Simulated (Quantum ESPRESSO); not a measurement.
A run of Quantum ESPRESSO 7.5:

Contents of pw.in:

```
&CONTROL
  calculation = 'scf'
  prefix = 'pwscf'
  outdir = './tmp'
  pseudo_dir = './pseudo'
  tprnfor = .true.
  tstress = .true.
  disk_io = 'low'
/
&SYSTEM
  ibrav = 0
  nat = 2
  ntyp = 2
  ecutwfc = 45
  ecutrho = 360
  nbnd = 13
  occupations = 'smearing'
  smearing = 'mv'
  degauss = 0.01469973
/
&ELECTRONS
  conv_thr = 4d-10
  electron_maxstep = 120
  mixing_beta = 0.5
/
ATOMIC_SPECIES
Zr    91.2240 zr_pbe_v1.uspp.F.UPF
B     10.8100 b_pbe_v1.4.uspp.F.UPF
CELL_PARAMETERS angstrom
   0.0000000000    2.3250000000    2.3250000000
   2.3250000000    0.0000000000    2.3250000000
   2.3250000000    2.3250000000    0.0000000000
ATOMIC_POSITIONS angstrom
Zr     0.0000000000    0.0000000000    0.0000000000
B      2.3250000000    2.3250000000    2.3250000000
K_POINTS automatic
10 10 10 0 0 0
```

relax.in

```
&CONTROL
  calculation = 'vc-relax'
  prefix = 'pwscf'
  outdir = './tmp'
  pseudo_dir = './pseudo'
  tprnfor = .true.
  tstress = .true.
  disk_io = 'low'
  nstep = 40
  forc_conv_thr = 0.0001
  etot_conv_thr = 1d-06
/
&SYSTEM
  ibrav = 0
  nat = 2
  ntyp = 2
  ecutwfc = 45
  ecutrho = 360
  nbnd = 13
  occupations = 'smearing'
  smearing = 'mv'
  degauss = 0.01469973
/
&ELECTRONS
  conv_thr = 4d-10
  electron_maxstep = 120
  mixing_beta = 0.5
/
&IONS
  ion_dynamics = 'bfgs'
/
&CELL
  cell_dynamics = 'bfgs'
  press = 0
  press_conv_thr = 0.2
/
ATOMIC_SPECIES
Zr    91.2240 zr_pbe_v1.uspp.F.UPF
B     10.8100 b_pbe_v1.4.uspp.F.UPF
CELL_PARAMETERS angstrom
   0.0000000000    2.3250000000    2.3250000000
   2.3250000000    0.0000000000    2.3250000000
   2.3250000000    2.3250000000    0.0000000000
ATOMIC_POSITIONS angstrom
Zr     0.0000000000    0.0000000000    0.0000000000
B      2.3250000000    2.3250000000    2.3250000000
K_POINTS automatic
10 10 10 0 0 0
```

The input scf2.in:

```
&CONTROL
  calculation = 'scf'
  prefix = 'pwscf'
  outdir = './tmp'
  pseudo_dir = './pseudo'
  tprnfor = .true.
  tstress = .true.
  disk_io = 'low'
/
&SYSTEM
  ibrav = 0
  nat = 2
  ntyp = 2
  ecutwfc = 45
  ecutrho = 360
  nbnd = 13
  occupations = 'smearing'
  smearing = 'mv'
  degauss = 0.01469973
/
&ELECTRONS
  conv_thr = 1d-13
  electron_maxstep = 120
  mixing_beta = 0.5
  startingpot = 'file'
  startingwfc = 'file'
/
ATOMIC_SPECIES
Zr    91.2240 zr_pbe_v1.uspp.F.UPF
B     10.8100 b_pbe_v1.4.uspp.F.UPF
CELL_PARAMETERS angstrom
   0.0000000000    2.4514201561    2.4514201561
   2.4514201561    0.0000000000    2.4514201561
   2.4514201561    2.4514201561    0.0000000000
ATOMIC_POSITIONS angstrom
Zr     0.0000000000    0.0000000000    0.0000000000
B      2.4514201561    2.4514201561    2.4514201561
K_POINTS automatic
10 10 10 0 0 0
```

ph.in

```
phonons of ZrB
&INPUTPH
  prefix = 'pwscf'
  outdir = './tmp'
  tr2_ph = 1d-18
  fildyn = 'dyn'
  niter_ph = 90
  alpha_mix(1) = 0.4
/
0.1767766953 0.7071067812 0.1767766953
```

Potentials or basis: GBRV 1.5 PBE.

Command:

```bash
$ OMP_NUM_THREADS=1 pw.x -in pw.in > pw.out
$ OMP_NUM_THREADS=1 pw.x -in relax.in > relax.out
$ OMP_NUM_THREADS=1 pw.x -in scf2.in > scf2.out
$ OMP_NUM_THREADS=1 ph.x -in ph.in > ph.out
```

Hardware: 1 thread of Arm Neoverse V2, on a shared host.

Q: Estimate the wall time of this run.

A: Wall time 19 min on 1 thread of Arm Neoverse V2, with other jobs on the host, peak memory 0.13 GiB. Counts: scf iterations 50, k pools 1, bands 13, ion steps 5, k points 47, g dense 19603.
